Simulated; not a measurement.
**One shape, several levels: AlHBr (SMILES [AlH][Br])**

Wanted: a comparison of 3 runs (UBLYP/STO-3G, UPBE/STO-3G, UMP2/STO-3G) of AlHBr. 

Program for the calculation: unnamed code.

59 further runs of the same task are left out: 10 that didn't finish, 49 set aside as unsound or not needed.

### Step 1. The system as given

The species is AlHBr (3 atoms), meant as a doublet with charge 0. SMILES: `[AlH][Br]`. The Br2–Al1 distance was set to 5.688 Å, away from the relaxed value. At this shape a bond of the SMILES string is far longer than usual.

Bond lengths: Al1–H3 1.602 Å.

### Step 2. A single-point energy at UBLYP/STO-3G (run 1)

File input.yaml:

```yaml
crystal:
  periodic: [false, false, false]
  atoms:
    - symbol: Al
      position_ang: [-3.118500, -1.582900, -1.904400]
    - symbol: Br
      position_ang: [1.584500, 0.008600, 0.871100]
    - symbol: H
      position_ang: [-4.120700, -0.400300, -2.310600]
basis:
  gaussian: {orbitals: STO-3G}
magnetization: {spin_polarized: true, initial_magnetization: 1}
hamiltonian: {xc: {name: BLYP}}
accuracy: high
```

Run with:

```bash
dft run input.yaml --threads 1 --pin off --max-ram 2610MiB --events-out events.jsonl --progress --plain --runs-dir runs
```

Output:

```text
Warning: RAYON_NUM_THREADS=1 ignored (pool sized by the plan → 1); use --threads N
Functional definition: BLYP
  name "BLYP"
  parameter beta = 0.0042
  parameter a = 0.04918
  parameter b = 0.132
  parameter c = 0.2533
  parameter d = 0.349
  exchange = b88_x(beta = beta)
  correlation = lyp_c(a = a, b = b, c = c, d = d)
332 factors; integrals over basis functions are off by at most 1.4e-8 eV
mean field evaluation 1: about -75799.4118 eV, gradient 1.4e1 eV
mean field evaluation 2: about -75528.9682 eV, gradient 2.3e1 eV
mean field evaluation 4: about -75800.6013 eV, gradient 9.0e0 eV
mean field evaluation 8: about -75800.5907 eV, gradient 9.0e0 eV
mean field evaluation 16: about -75805.6397 eV, gradient 3.2e-2 eV
mean field evaluation 32: about -75805.6542 eV, gradient 1.9e-8 eV
mean field evaluation 64: about -75805.1799 eV, gradient 3.7e-3 eV
mean field evaluation 96: about -75805.6542 eV, gradient 2.3e-3 eV
mean field evaluation 128: about -75805.5298 eV, gradient 1.4e0 eV
mean field -75805.65471132 eV, -2785.8064277229 hartree, gradient 9.6e-9 eV, S^2 0.750205; 8 other end points of the search recorded, 0 dependent functions left out
reference -75805.65475779 eV, -2785.8064294304 hartree; 25, 24 occupied and 3, 4 virtual orbitals, 332 factors
Total energy: -75805.65475779 eV, -2785.8064294304 hartree
```

Run time: 14 s. Hardware: 1 thread of Arm Neoverse V1, shared host; peak memory 0.13 GiB.

### Step 3. A single-point energy at UPBE/STO-3G (run 2)

File molecule.yaml:

```yaml
crystal:
  periodic: [false, false, false]
  atoms:
    - symbol: Al
      position_ang: [-3.118500, -1.582900, -1.904400]
    - symbol: Br
      position_ang: [1.584500, 0.008600, 0.871100]
    - symbol: H
      position_ang: [-4.120700, -0.400300, -2.310600]
basis:
  gaussian: {orbitals: STO-3G}
magnetization: {spin_polarized: true, initial_magnetization: 1}
hamiltonian: {xc: pbe}
accuracy: high
```

Run with:

```bash
dft run molecule.yaml --threads 1 --pin off --max-ram 2610MiB --events-out events.jsonl --progress --plain --runs-dir runs
```

Output, cut to the lines that bear on the results:

```text
Warning: RAYON_NUM_THREADS=1 ignored (pool sized by the plan → 1); use --threads N
Functional definition: PBE
  name "PBE"
[...]
332 factors; integrals over basis functions are off by at most 1.4e-8 eV
[...]
mean field -75793.44369368 eV, -2785.3576811016 hartree, gradient 1.8e-8 eV, S^2 0.750191; 8 other end points of the search recorded, 0 dependent functions left out
reference -75793.44369584 eV, -2785.3576811808 hartree; 25, 24 occupied and 3, 4 virtual orbitals, 332 factors
Total energy: -75793.44369584 eV, -2785.3576811808 hartree
```

Run time: 23 s. Hardware: 1 thread of Arm Neoverse V1, shared host; peak memory 0.13 GiB.

### Step 4. The energy at UMP2/STO-3G (run 3)

File molecule.yaml:

```yaml
crystal:
  periodic: [false, false, false]
  atoms:
    - {symbol: Al, position_ang: [-3.118500, -1.582900, -1.904400]}
    - {symbol: Br, position_ang: [1.584500, 0.008600, 0.871100]}
    - {symbol: H, position_ang: [-4.120700, -0.400300, -2.310600]}
basis:
  gaussian: {orbitals: STO-3G}
accuracy: high
magnetization: {spin_polarized: true, initial_magnetization: 1}
correlation: {method: mp2, frozen_orbitals: {Al: 5, Br: 9, H: 0}}
```

Run with:

```bash
dft run molecule.yaml --threads 1 --pin off --max-ram 2610MiB --events-out events.jsonl --progress --plain --runs-dir runs
```

Output, cut to the lines that bear on the results:

```text
Warning: RAYON_NUM_THREADS=1 ignored (pool sized by the plan → 1); use --threads N
Functional definition: HF
  name "HF"
[...]
332 factors; integrals over basis functions are off by at most 1.4e-8 eV
[...]
mean field -75760.16971107 eV, -2784.1348847946 hartree, gradient 2.5e-8 eV, S^2 0.750000; 13 other end points of the search recorded, 0 dependent functions left out
14 core orbitals not correlated: weight in the atoms' cores, before any rotation towards them, 1.000 or more for the frozen orbitals, at most 0.000 for the correlated occupied ones
reference -75760.16971107 eV, -2784.1348847946 hartree; 11, 10 occupied and 3, 4 virtual orbitals, 332 factors
second order -0.69791324 eV of doubles, -0.00000000 eV of singles
Total energy: -75760.86762431 eV, -2784.1605326330 hartree
```

It took 1.1 s on 1 thread of Arm Neoverse V1, shared host.

### Step 5. The series

```
run         level  frozen core orbitals   energy (Eh)   ⟨S²⟩  wall time
  1  UBLYP/STO-3G                     –  -2785.806429  0.750       14 s
  2   UPBE/STO-3G                     –  -2785.357681  0.750       23 s
  3   UMP2/STO-3G                    14  -2784.160533  0.750      1.1 s
```

### Step 6. Results

| quantity | value |
| --- | --- |
| run 3: total energy | -2784.16053 Eh |
| run 3: correlation energy (14 core orbitals frozen) | -25.6 mEh |
| run 3: ⟨S²⟩ of the reference determinant | 0.750 |

What this shows: Totals of different functionals can't be ranked against each other. In runs 1, 2, 3 the basis is minimal, so the values are rough. All runs together took 38 s, the longest 23 s.
